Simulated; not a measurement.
# InGaTe2: a trial structure relaxed, part 2 of 2

The task: take a trial cell of InGaTe2 to zero force and stress.

DFT PBE, scalar-relativistic, plane waves, PAW. Earlier steps stand in the parts before.

## (4) Relaxation on the finer mesh

The end of the coarse run is made exact in the group found at a tolerance of 0.06 Å and reduced to its primitive cell.

Contents of input.yaml:

```yaml
crystal:
  lattice:
    - [4.4797795073, 0.0, 0.0]
    - [-2.2398897536, 3.8796028566, 0.0]
    - [0.0, 0.0, 8.8796082732]
  atoms:
    - { symbol: In, position: [0.0, 0.0, 0.5] }
    - { symbol: Ga, position: [0.6666666667, 0.3333333333, 0.0] }
    - { symbol: Te, position: [0.6666666667, 0.3333333333, 0.302022874] }
    - { symbol: Te, position: [0.6666666667, 0.3333333333, 0.697977126] }
basis:
  ecutwfc: 420
kpoints:
  mp_grid: { grid: [12, 12, 6] }
hamiltonian:
  xc: pbe
scf:
  occupations: { method: gaussian, width: 0.1 }
output:
  forces: true
  stress: true
  eigenvalues: true
  write_density: true
  write_potential: true
  elf: true
  volumetric_format: npy
relax:
  adjacent_minimum: "off"
  f_tol: 0.01
  max_steps: 80
  cell: { stress_tol: 0.05 }
```

Started as:

```console
$ dft run input.yaml --threads 1 --pin off --max-ram 2560MiB --backend cpu --events-out ev --progress --plain --runs-dir out
```

The program printed:

```text
Warning: RAYON_NUM_THREADS=1 ignored (pool sized by the plan → 1); use --threads N
[... 10 set-up lines as earlier in the session ...]
Crystal: 4 atoms, lattice volume = 154.326 Å³
Basis set: ecut = 420 eV, 3011 PW (Γ), exchange–correlation on 60×60×120 points (8 copies of the dense FFT grid, shifted against one another)
Bands: 35, of which v1, the nominal top of the filled ones, is band 29 counted from 1 (28 counted from 0)
[... 1 set-up line as earlier in the session ...]
Space group: P-6m2 (ITA 187), of the structure as read, at distance tolerance 5.4e-5 Å
k-points: 76 of 864 (time reversal used)
[... 10 set-up lines as earlier in the session ...]
SCF iter   1: F=—  HF=-23340.407675 eV  |F-HF|=—  |Δ(HF+E_count)|=         —  Δρ=1.48e-3  dr2=1.49e-2  ethr=1.77e-3  ⟨swp⟩=6.6  Hψ=11039  notcnv=0
preconditioner: auto → LDOS  [metal: Δε(μ)=0.063 eV  Ē_g=12.740 eV  σ=0.100 eV  W_gap=0.32  n_scr=36 (ndim 8)  ℏωp=18.4 eV  f_vac=0.149  D(μ)=2.32/eV (n_scr^D=10)  β→1.0]
SCF iter   2: F=—  HF=-23340.406625 eV  |F-HF|=—  |Δ(HF+E_count)|=   1.05e-3  Δρ=1.12e-3  dr2=2.38e-3  ethr=2.57e-5  ⟨swp⟩=2.0  Hψ=5495  notcnv=0  defer=2
SCF iter   3: F=—  HF=-23340.405861 eV  |F-HF|=—  |Δ(HF+E_count)|=   7.64e-4  Δρ=5.91e-4  dr2=6.07e-4  ethr=4.10e-6  ⟨swp⟩=2.0  Hψ=4762  notcnv=0  defer=2
SCF iter   4: F=—  HF=-23340.405725 eV  |F-HF|=—  |Δ(HF+E_count)|=   1.36e-4  Δρ=2.06e-4  dr2=1.01e-4  ethr=1.05e-6  ⟨swp⟩=2.0  Hψ=4708  notcnv=0  defer=2
SCF iter   5: F=—  HF=-23340.405707 eV  |F-HF|=—  |Δ(HF+E_count)|=   1.81e-5  Δρ=5.76e-5  dr2=6.10e-6  ethr=1.74e-7  ⟨swp⟩=2.3  Hψ=4747  notcnv=0  defer=2
SCF iter   6: F=—  HF=-23340.405695 eV  |F-HF|=—  |Δ(HF+E_count)|=   1.12e-5  Δρ=2.10e-5  dr2=1.54e-6  ethr=1.05e-8  ⟨swp⟩=2.0  Hψ=4764  notcnv=0  defer=2
SCF iter   7: F=—  HF=-23340.405696 eV  |F-HF|=—  |Δ(HF+E_count)|=   3.74e-7  Δρ=5.56e-6  dr2=1.01e-7  ethr=2.65e-9  ⟨swp⟩=2.0  Hψ=4765  notcnv=0  defer=2
SCF iter   8: F=-23340.405696 eV  HF=-23340.405696 eV  |F-HF|=2.12e-9  |Δ(HF+E_count)|=   1.42e-7  Δρ=2.96e-6  dr2=1.19e-8  ethr=1.72e-10  ⟨swp⟩=14.1  Hψ=18138  notcnv=0
SCF 1 converged in 8 iterations: F = -23340.405696 eV  dr2 = 1.19e-8
relax step   1: F+E_penalty+E_count = -23340.40569594 eV  Δ(F+E_penalty+E_count) = +0.000e0 eV  max|allowed force component| = 1.769e-1 eV/Å  Δτ_max = 0.0000 Å  P = +0.293 GPa  Ω = 154.326 Å³  (8 SCF iters, dr2 threshold 1.00e-7 eV, accepted)
Crystal: 4 atoms, lattice volume = 154.438 Å³
Basis set: ecut = 420 eV, 3025 PW (Γ), exchange–correlation on 60×60×120 points (8 copies of the dense FFT grid, shifted against one another)
[... 2 set-up lines as earlier in the session ...]
iter 1 solved again at ethr=2.52e-5 eV; its pass at ethr=3.10e-3 eV (dr2=1.46e-2 eV) is discarded
SCF iter   1: F=—  HF=-23340.396227 eV  |F-HF|=—  |Δ(HF+E_count)|=         —  Δρ=1.88e-3  dr2=1.60e-2  ethr=2.52e-5  ⟨swp⟩=2.0  Hψ=14283  notcnv=0
preconditioner: auto → LDOS  [metal: Δε(μ)=0.025 eV  Ē_g=12.710 eV  σ=0.100 eV  W_gap=0.14  n_scr=36 (ndim 8)  ℏωp=18.4 eV  f_vac=0.129  D(μ)=2.88/eV (n_scr^D=22)  β→1.0]
SCF iter   2: F=—  HF=-23340.394732 eV  |F-HF|=—  |Δ(HF+E_count)|=   1.50e-3  Δρ=1.07e-3  dr2=2.44e-3  ethr=2.52e-5  ⟨swp⟩=2.0  Hψ=4867  notcnv=0
SCF iter   3: F=—  HF=-23340.394238 eV  |F-HF|=—  |Δ(HF+E_count)|=   4.93e-4  Δρ=5.22e-4  dr2=9.34e-4  ethr=4.21e-6  ⟨swp⟩=2.0  Hψ=4868  notcnv=0
SCF iter   4: F=—  HF=-23340.394083 eV  |F-HF|=—  |Δ(HF+E_count)|=   1.56e-4  Δρ=1.70e-4  dr2=1.69e-4  ethr=1.61e-6  ⟨swp⟩=2.6  Hψ=4783  notcnv=0
SCF iter   5: F=—  HF=-23340.394092 eV  |F-HF|=—  |Δ(HF+E_count)|=   9.35e-6  Δρ=6.03e-5  dr2=8.53e-6  ethr=2.92e-7  ⟨swp⟩=2.9  Hψ=4887  notcnv=0
SCF iter   6: F=—  HF=-23340.394090 eV  |F-HF|=—  |Δ(HF+E_count)|=   2.25e-6  Δρ=1.62e-5  dr2=1.00e-6  ethr=1.47e-8  ⟨swp⟩=2.0  Hψ=3973  notcnv=0
SCF iter   7: F=-23340.394090 eV  HF=-23340.394090 eV  |F-HF|=6.80e-9  |Δ(HF+E_count)|=   1.11e-7  Δρ=3.77e-6  dr2=3.02e-8  ethr=6.90e-10  ⟨swp⟩=11.8  Hψ=19991  notcnv=0
SCF 2 converged in 7 iterations: F = -23340.394090 eV  dr2 = 3.02e-8
relax step   2: F+E_penalty+E_count = -23340.39408998 eV  Δ(F+E_penalty+E_count) = +1.161e-2 eV  max|allowed force component| = 2.238e-1 eV/Å  Δτ_max = 0.0804 Å  P = -0.584 GPa  Ω = 154.438 Å³  energy of the carried Pulay correction = -1.697e-5 eV  (7 SCF iters, dr2 threshold 4.00e-7 eV, rejected (line search))
Crystal: 4 atoms, lattice volume = 154.042 Å³
Basis set: ecut = 420 eV, 3013 PW (Γ), exchange–correlation on 60×60×120 points (8 copies of the dense FFT grid, shifted against one another)
iter 1 solved again at ethr=7.70e-6 eV; its pass at ethr=3.10e-3 eV (dr2=4.47e-3 eV) is discarded
SCF iter   1: F=—  HF=-23340.417449 eV  |F-HF|=—  |Δ(HF+E_count)|=         —  Δρ=1.08e-3  dr2=4.76e-3  ethr=7.70e-6  ⟨swp⟩=2.0  Hψ=14093  notcnv=0
preconditioner: auto → LDOS  [metal: Δε(μ)=0.035 eV  Ē_g=12.754 eV  σ=0.100 eV  W_gap=0.20  n_scr=36 (ndim 8)  ℏωp=18.4 eV  f_vac=0.138  D(μ)=2.49/eV (n_scr^D=10)  β→1.0]
SCF iter   2: F=—  HF=-23340.416967 eV  |F-HF|=—  |Δ(HF+E_count)|=   4.82e-4  Δρ=5.09e-4  dr2=6.01e-4  ethr=7.70e-6  ⟨swp⟩=2.0  Hψ=4867  notcnv=0
SCF iter   3: F=—  HF=-23340.416878 eV  |F-HF|=—  |Δ(HF+E_count)|=   8.86e-5  Δρ=2.90e-4  dr2=2.73e-4  ethr=1.04e-6  ⟨swp⟩=2.0  Hψ=4868  notcnv=0
SCF iter   4: F=—  HF=-23340.416830 eV  |F-HF|=—  |Δ(HF+E_count)|=   4.81e-5  Δρ=9.86e-5  dr2=4.98e-5  ethr=4.70e-7  ⟨swp⟩=2.1  Hψ=4102  notcnv=0
SCF iter   5: F=—  HF=-23340.416810 eV  |F-HF|=—  |Δ(HF+E_count)|=   2.02e-5  Δρ=2.77e-5  dr2=2.74e-6  ethr=8.59e-8  ⟨swp⟩=2.1  Hψ=3290  notcnv=0
SCF iter   6: F=—  HF=-23340.416809 eV  |F-HF|=—  |Δ(HF+E_count)|=   6.03e-7  Δρ=8.99e-6  dr2=2.04e-7  ethr=4.73e-9  ⟨swp⟩=2.1  Hψ=4859  notcnv=0
SCF iter   7: F=—  HF=-23340.416809 eV  |F-HF|=—  |Δ(HF+E_count)|=   4.09e-8  Δρ=1.97e-6  dr2=7.50e-9  ethr=3.51e-10  ⟨swp⟩=2.0  Hψ=4036  notcnv=0
SCF iter   8: F=—  HF=-23340.416809 eV  |F-HF|=—  |Δ(HF+E_count)|=   4.07e-9  Δρ=8.71e-7  dr2=1.06e-9  ethr=1.29e-11  ⟨swp⟩=2.0  Hψ=4107  notcnv=0
SCF iter   9: F=—  HF=-23340.416809 eV  |F-HF|=—  |Δ(HF+E_count)|=   1.29e-9  Δρ=1.64e-7  dr2=8.66e-11  ethr=1.83e-12  ⟨swp⟩=2.1  Hψ=3449  notcnv=0
SCF iter  10: F=-23340.416809 eV  HF=-23340.416809 eV  |F-HF|=7.28e-12  |Δ(HF+E_count)|=  3.64e-11  Δρ=7.03e-8  dr2=8.03e-12  ethr=1.00e-12  ⟨swp⟩=6.6  Hψ=11985  notcnv=0
SCF 3 converged in 10 iterations: F = -23340.416809 eV  dr2 = 8.03e-12
relax step   3: F+E_penalty+E_count = -23340.41680899 eV  Δ(F+E_penalty+E_count) = -1.111e-2 eV  max|allowed force component| = 3.913e-2 eV/Å  Δτ_max = 0.0362 Å  P = -0.104 GPa  Ω = 154.042 Å³  energy of the carried Pulay correction = +4.283e-5 eV  (10 SCF iters, accepted)
[... 10 lines left out ...]
relax step   4: F+E_penalty+E_count = -23340.41725681 eV  Δ(F+E_penalty+E_count) = -4.478e-4 eV  max|allowed force component| = 2.171e-2 eV/Å  Δτ_max = 0.0041 Å  P = -0.063 GPa  Ω = 153.759 Å³  energy of the carried Pulay correction = +8.560e-5 eV  (5 SCF iters, dr2 threshold 9.57e-8 eV, accepted)
[... 10 lines left out ...]
relax step   5: F+E_penalty+E_count = -23340.41798979 eV  Δ(F+E_penalty+E_count) = -7.330e-4 eV  max|allowed force component| = 1.657e-2 eV/Å  Δτ_max = 0.0092 Å  P = -0.033 GPa  Ω = 152.946 Å³  energy of the carried Pulay correction = +2.089e-4 eV  (6 SCF iters, dr2 threshold 2.95e-8 eV, accepted)
[... 11 lines left out ...]
relax step   6: F+E_penalty+E_count = -23340.41837408 eV  Δ(F+E_penalty+E_count) = -3.843e-4 eV  max|allowed force component| = 1.126e-2 eV/Å  Δτ_max = 0.0006 Å  P = +0.027 GPa  Ω = 152.076 Å³  energy of the carried Pulay correction = +3.415e-4 eV  (6 SCF iters, dr2 threshold 1.72e-8 eV, accepted)
[... 8 lines left out ...]
relax step   7: F+E_penalty+E_count = -23340.41846713 eV  Δ(F+E_penalty+E_count) = -9.305e-5 eV  max|allowed force component| = 3.006e-4 eV/Å  Δτ_max = 0.0018 Å  P = -0.000 GPa  Ω = 151.962 Å³  energy of the carried Pulay correction = +3.589e-4 eV  (4 SCF iters, dr2 threshold 2.17e-8 eV, accepted)
Basis set: ecut = 420 eV, 2989 PW (Γ), exchange–correlation on 60×60×128 points (8 copies of the dense FFT grid, shifted against one another)
[... 1 set-up line as earlier in the session ...]
iter 1 solved again at ethr=2.67e-7 eV; its pass at ethr=3.10e-3 eV (dr2=1.55e-4 eV) is discarded
SCF iter   1: F=—  HF=-23340.417673 eV  |F-HF|=—  |Δ(HF+E_count)|=         —  Δρ=8.68e-5  dr2=4.42e-7  ethr=2.67e-7  ⟨swp⟩=3.1  Hψ=18080  notcnv=0
SCF iter   2: F=—  HF=-23340.418121 eV  |F-HF|=—  |Δ(HF+E_count)|=   4.48e-4  Δρ=8.56e-6  dr2=1.62e-7  ethr=7.62e-10  ⟨swp⟩=2.4  Hψ=4909  notcnv=0
SCF iter   3: F=—  HF=-23340.418121 eV  |F-HF|=—  |Δ(HF+E_count)|=   3.03e-7  Δρ=6.11e-6  dr2=3.78e-8  ethr=2.79e-10  ⟨swp⟩=2.0  Hψ=4107  notcnv=0
SCF iter   4: F=—  HF=-23340.418121 eV  |F-HF|=—  |Δ(HF+E_count)|=   1.95e-7  Δρ=1.38e-6  dr2=3.01e-9  ethr=6.51e-11  ⟨swp⟩=2.0  Hψ=3969  notcnv=0
SCF iter   5: F=—  HF=-23340.418121 eV  |F-HF|=—  |Δ(HF+E_count)|=   3.51e-8  Δρ=5.91e-7  dr2=1.58e-9  ethr=5.19e-12  ⟨swp⟩=2.0  Hψ=4832  notcnv=0
SCF iter   6: F=-23340.418121 eV  HF=-23340.418121 eV  |F-HF|=2.91e-11  |Δ(HF+E_count)|=   1.03e-9  Δρ=1.25e-7  dr2=3.83e-11  ethr=1.00e-12  ⟨swp⟩=5.9  Hψ=14231  notcnv=0
SCF 8 converged in 6 iterations: F = -23340.418121 eV  dr2 = 3.83e-11
relax step   8: F+E_penalty+E_count = -23340.41812079 eV  Δ(F+E_penalty+E_count) = +3.463e-4 eV  max|allowed force component| = 3.030e-4 eV/Å  Δτ_max = 0.0000 Å  P = -0.000 GPa  Ω = 151.962 Å³  stress off target by 5.81e-3 GPa  SCF on the basis re-selected at this cell (its energy is not comparable with the rows above)  (6 SCF iters)
basis re-selected at this cell: Δ(F+E_penalty+E_count) = +3.463e-4 eV, ΔP = -0.000 GPa vs the last step (what re-selecting the basis moved, of the pressure what is left beyond the Pulay correction that the steps carried, after the strain that the cell walked since its last selection, with what the two solves' SCF thresholds leave and, on support functions, any second-order correction that the steps lacked; it is no measure of the basis error at this ecutwfc). The dense FFT grid was sized anew with the basis: this SCF ran on 30×30×64 points, the steps before it on 30×30×60, so part of this shift can come from that change (see relax.cell in the input reference). This SCF's stress stands 5.81e-3 GPa from its target on what of the cell is left free (relax.cell.stress_tol is 5.00e-2 GPa) and its largest allowed force component is 3.03e-4 eV/Å (relax.f_tol is 1.00e-2 eV/Å): within both
SCF converged after 6 iterations
Free energy (F): -23340.418121 eV
Harris-Foulkes:  -23340.418121 eV  (|F-HF|=2.91e-11)
Internal energy: -23340.407214 eV  (E = F + TS)
E sigma→0 (E₀):  -23340.412667 eV
Entropy (-TS):   -0.010907 eV (-2.727 meV/atom)
Fermi energy:    5.660754 eV
--- Per-component energies (eV) ---
  E_band       = -782.237607
  E_kinetic    = 713.727981
  E_local      = -6967.676310  (includes V_loc(G=0)·N_el)
  E_nonlocal   = 167.636050
  E_hartree    = 3565.066702
  E_xc         = -531.021802
  E_vxc        = -362.172903  (∫ρ·V_xc dr)
  E_paw        = -15462.057719  (= ΣΔE_a)
  E_vpaw       = -1463.885711  (= ΣTr[D̂ρ^β])
  E_aug_tail   = -0.000473  (compensation charges beyond the density's cutoff)
  E_ewald      = -4826.081643
  E_smearing   = -0.010907  (= −TS)
  E_closure    = 0.000000  (closes the sum)
  Σ components = -23340.418121   (vs F -23340.418121, Δ=0.00e0)
--- Forces (eV/Å), atoms counted from 1 ---
  atom   1  In    -0.00000000    -0.00000000     0.00000000
  atom   2  Ga    -0.00000000    -0.00000000    -0.00000000
  atom   3  Te    -0.00000000     0.00000000     0.00030298
  atom   4  Te     0.00000000    -0.00000000    -0.00030298
  max |Σ_I F_I| component: 2.43e-17 eV/Å
--- Stress (GPa, compression-positive) ---
       -0.003370       0.000000      -0.000000
        0.000000      -0.003370      -0.000000
       -0.000000      -0.000000       0.005809
  P = ⅓ Tr σ = -0.0003 GPa (-0.003 kbar)
--- Band table (eV; the first three rows and the last of 76) ---
  k-point 0: bands = ["-30.9899", "-30.9820", "-30.9387", "-30.9387", "-30.9368", "-30.9368", "-30.8136", "-30.8136", "-30.8135", "-30.8135", "-9.4879", "-9.4839", "-9.4839", "-9.4209", "-9.4209", "-8.8212", "-8.8212", "-8.7907", "-8.7907", "-8.7821", "-5.9973", "-5.1803", "-1.2123", "2.5329", "3.0460", "4.5290", "4.5290", "5.3710", "5.3710", "6.4911", "8.6762", "8.6762", "8.7979", "9.7172", "9.7172"]
  k-point 1: bands = ["-30.9898", "-30.9821", "-30.9387", "-30.9387", "-30.9368", "-30.9368", "-30.8136", "-30.8136", "-30.8135", "-30.8135", "-9.4877", "-9.4839", "-9.4839", "-9.4209", "-9.4209", "-8.8212", "-8.8212", "-8.7907", "-8.7907", "-8.7821", "-5.9875", "-5.2067", "-1.0672", "1.7393", "3.8537", "4.5528", "4.5528", "5.3256", "5.3256", "6.4723", "8.7716", "8.7716", "8.7725", "9.6764", "9.6764"]
  k-point 2: bands = ["-30.9896", "-30.9822", "-30.9387", "-30.9387", "-30.9368", "-30.9368", "-30.8136", "-30.8136", "-30.8135", "-30.8135", "-9.4871", "-9.4839", "-9.4839", "-9.4209", "-9.4209", "-8.8212", "-8.8212", "-8.7907", "-8.7907", "-8.7821", "-5.9661", "-5.2600", "-0.6588", "0.8244", "4.6090", "4.6090", "4.7386", "5.2280", "5.2280", "6.3997", "8.8116", "9.0122", "9.0122", "9.5445", "9.5445"]
  k-point 75: bands = ["-30.9890", "-30.9818", "-30.9390", "-30.9389", "-30.9370", "-30.9370", "-30.8131", "-30.8130", "-30.8129", "-30.8129", "-9.4839", "-9.4807", "-9.4807", "-9.4230", "-9.4230", "-8.8435", "-8.8405", "-8.8054", "-8.7987", "-8.7616", "-5.1877", "-4.7186", "0.2472", "0.6036", "1.7272", "2.3477", "2.7857", "3.4780", "6.3477", "6.6220", "6.9802", "7.3200", "8.2667", "9.5866", "11.1887"]
--- Relaxed structure (7 steps of the walk, 6 accepted, 1 SCFs on fresh bases) ---
  F+E_penalty+E_count = -23340.41812079 eV   max|allowed force component| = 3.030e-4 eV/Å   (the final SCF, on the basis selected at the relaxed cell)
  cell:  # Å, volume = 151.9620 Å³
    - [4.415607834058614, -2.8453859497082483e-11, 0.0]
    - [-2.2078039170046644, 3.8240285574585684, 0.0]
    - [0.0, 0.0, 8.999602488833522]
  atoms:
    - { symbol: In, position: [-4.1633363423443376e-17, 6.577628068664944e-34, 0.5000000000000001] }
    - { symbol: Ga, position: [0.6666666666666665, 0.3333333333333333, 0.0] }
    - { symbol: Te, position: [0.6666666666666665, 0.3333333333333333, 0.2991859745816811] }
    - { symbol: Te, position: [0.6666666666666665, 0.3333333333333333, 0.700814025418319] }
```

Wall time 5.2 min (1 thread of Arm Neoverse V2, shared host); peak memory 0.61 GiB.

Step by step:

```
step  E - E(step 1) (eV/cell)  largest force component (eV/Å)  pressure (GPa)  volume (Å³)
   1                   0.0000                          0.1769            0.29       154.33
   2                   0.0116                          0.2238           -0.58       154.44
   3                  -0.0111                          0.0391           -0.10       154.04
   4                  -0.0116                          0.0217           -0.06       153.76
   5                  -0.0123                          0.0166           -0.03       152.95
   6                  -0.0127                          0.0113            0.03       152.08
   7                  -0.0128                          0.0003            0.00       151.96
   8                  -0.0124                          0.0003            0.00       151.96
```

Step 1 is the start. Step 8 repeats the geometry before it on a plane-wave basis chosen anew for that cell, so its energy need not be comparable with the rows above. Step 2 was tried and not accepted.

|  | before | after | change |
| --- | --- | --- | --- |
| a (Å) | 4.480 | 4.416 | -1.4 % |
| b (Å) | 4.480 | 4.416 | -1.4 % |
| c (Å) | 8.880 | 9.000 | +1.4 % |
| volume (Å³/atom) | 38.58 | 37.99 | -1.5 % |
| shortest distance (Å) | 2.682 | 2.693 | +0.4 % |
| space group (0.01 Å) | P-6m2 | P-6m2 | same |

Forces and stress were held to the start's 12 operations: a distortion of lower symmetry was not tested.

Density in a lattice plane of the grid's cell (edges 4.42 and 9.00 Å, at 0.333 of the third edge), which holds Ga and Te.

Values in e/Å³, 12 rows by 6 columns:
```
 0.05  0.02  0.05  0.30  0.98  0.29
 0.06  0.02  0.06  0.24  0.45  0.24
 0.13  0.03  0.13  1.04  7.59  0.97
 0.17  0.05  0.17  1.44 11.46  1.34
 0.12  0.10  0.12  0.28  0.47  0.28
 0.11  0.16  0.11  0.10  0.11  0.10
 0.12  0.10  0.12  0.28  0.47  0.28
 0.17  0.05  0.17  1.44 11.46  1.34
 0.13  0.03  0.13  1.04  7.59  0.97
 0.06  0.02  0.06  0.24  0.45  0.24
 0.05  0.02  0.05  0.30  0.98  0.29
 0.05  0.01  0.06  1.07 43.59  0.94
```
Columns run along the first of these edges and rows up along the second, over one cell in 6 and 12 even steps from the bottom left corner. Atoms in the plane (fractional): Ga at (0.67, 0.00), Te at (0.67, 0.30), Te at (0.67, 0.70).

ELF in the same plane.

Ten even steps from '0' (0.03) to '9' (0.66):
```
410145421245
300035555555
300035788875
610169876789
920299731379
930399501059
831389731379
522258876788
333334555554
333332221222
333334555554
522258876788
831389731379
930399501059
920299731379
610169876789
300035788875
300035555555
410145421245
510154304034
```
Columns run along the first of these edges and rows up along the second, over one cell in 12 and 20 even steps from the bottom left corner. Atoms in the plane (fractional): Ga at (0.67, 0.00), Te at (0.67, 0.30), Te at (0.67, 0.70).

Both are smooth fields of the valence electrons: close to the nuclei they are not physical.

The highest ELF values outside the cores: 0.72 beside Te, off the lines to its neighbours, 1.4 Å from Te; 0.59 on the Te–Ga line, 1.3 Å from Te.

## (5) The same system, input altered

Contents of input.yaml:

```yaml
crystal:
  lattice:
    - [4.4156078341, 0.0, 0.0]
    - [-2.207803917, 3.8240285575, 0.0]
    - [0.0, 0.0, 8.9996024888]
  atoms:
    - { symbol: In, position: [0.0, 0.0, 0.5] }
    - { symbol: Ga, position: [0.6666666667, 0.3333333333, 0.0] }
    - { symbol: Te, position: [0.6666666667, 0.3333333333, 0.2991859746] }
    - { symbol: Te, position: [0.6666666667, 0.3333333333, 0.7008140254] }
basis:
  ecutwfc: 420
kpoints:
  mp_grid: { grid: [12, 12, 6] }
hamiltonian:
  xc: pbe
scf:
  occupations: { method: gaussian, width: 0.1 }
  mixing: { algorithm: anderson, beta: 0.005, ndim: 1 }
  max_iter: 80
output:
  forces: true
  eigenvalues: true
  stress: true
```

Started as:

```console
$ dft run input.yaml --threads 1 --pin off --max-ram 2560MiB --backend cpu --events-out ev --progress --plain --runs-dir out
```

The program printed, shortened:

```text
Warning: RAYON_NUM_THREADS=1 ignored (pool sized by the plan → 1); use --threads N
[...]
[... 5 set-up lines as earlier in the session ...]
[...]
Crystal: 4 atoms, lattice volume = 151.962 Å³
Basis set: ecut = 420 eV, 2989 PW (Γ), exchange–correlation on 60×60×128 points (8 copies of the dense FFT grid, shifted against one another)
Bands: 35, of which v1, the nominal top of the filled ones, is band 29 counted from 1 (28 counted from 0)
[... 1 set-up line as earlier in the session ...]
Space group: P-6m2 (ITA 187), of the structure as read, at distance tolerance 5.3e-5 Å
k-points: 76 of 864 (time reversal used)
[...]
SCF iter  36: F=-23340.418121 eV  HF=-23340.418121 eV  |F-HF|=4.24e-9  |Δ(HF+E_count)|=    0.00e0  Δρ=2.22e-6  dr2=7.76e-9  ethr=1.33e-11  ⟨swp⟩=2.2  Hψ=10908  notcnv=0
[...]
SCF converged after 36 iterations
Free energy (F): -23340.418121 eV
[...]
E sigma→0 (E₀):  -23340.412668 eV
Entropy (-TS):   -0.010906 eV (-2.727 meV/atom)
Fermi energy:    5.660746 eV
[...]
--- Forces (eV/Å), atoms counted from 1 ---
  atom   1  In    -0.00000000    -0.00000000     0.00000000
  atom   2  Ga    -0.00000000    -0.00000000     0.00000000
  atom   3  Te     0.00000000    -0.00000000     0.00030789
  atom   4  Te     0.00000000     0.00000000    -0.00030789
[...]
--- Stress (GPa, compression-positive) ---
       -0.003431      -0.000000       0.000000
       -0.000000      -0.003431      -0.000000
        0.000000      -0.000000       0.005716
  P = ⅓ Tr σ = -0.0004 GPa (-0.004 kbar)
--- Band table (eV; the first three rows and the last of 76) ---
[...]
```

It took 2.9 min on 1 thread of Arm Neoverse V2, shared host; peak memory 1 GiB.

## (6) Checking the result

This run ends as converged. Convergence says nothing about whether the input makes sense.

The suspect setting: scf.mixing.algorithm is anderson; scf.mixing.beta is 0.005; scf.mixing.ndim is 1. What could go wrong: mixing too weak. The residual crept for many cycles and then fell at once, which so weak a step can't do by itself: the program changed its mixing. Several mixing settings were changed at once, so this run can't tell how much each is to blame.

To undo it: delete scf.mixing.algorithm, scf.mixing.beta and scf.mixing.ndim (the default then holds).

```csv
run,ending,energy change,pressure (GPa),gap (eV),force (eV/Å),cycles,time
step 4,converged,0,0.0,0.00,0.00,-,5.2 min
altered,converged,0.0 meV/atom,0.0,0.00,0.00,36,2.9 min
```

Same state: the changed mixing leaves the energy within 0.5 meV/atom.

## (7) Summary of results

The summary covers parts 1 to 2. Changes of volume or cell count from the first structure of part 1.

| quantity | value |
| --- | --- |
| symmetry at the end (tolerance 0.05 Å) | space group P-6m2 (No. 187) |
| conventional cell | a = 4.416 Å, b = 4.416 Å, c = 9.000 Å, α = 90.00°, β = 90.00°, γ = 120.00° |
| volume | 37.99 Å³/atom |
| energy over the elements | +0.09 eV/atom |
| gap on the mesh | none (metal) |

In words: The space group P-6m2 (No. 187) is kept, and the volume per atom grows by 15.5 % from the first guess. With a positive formation energy it can't be a ground state. No finished test with a distortion of lower symmetry is shown, so the end may be a saddle point. The runs treat Te without spin-orbit coupling.
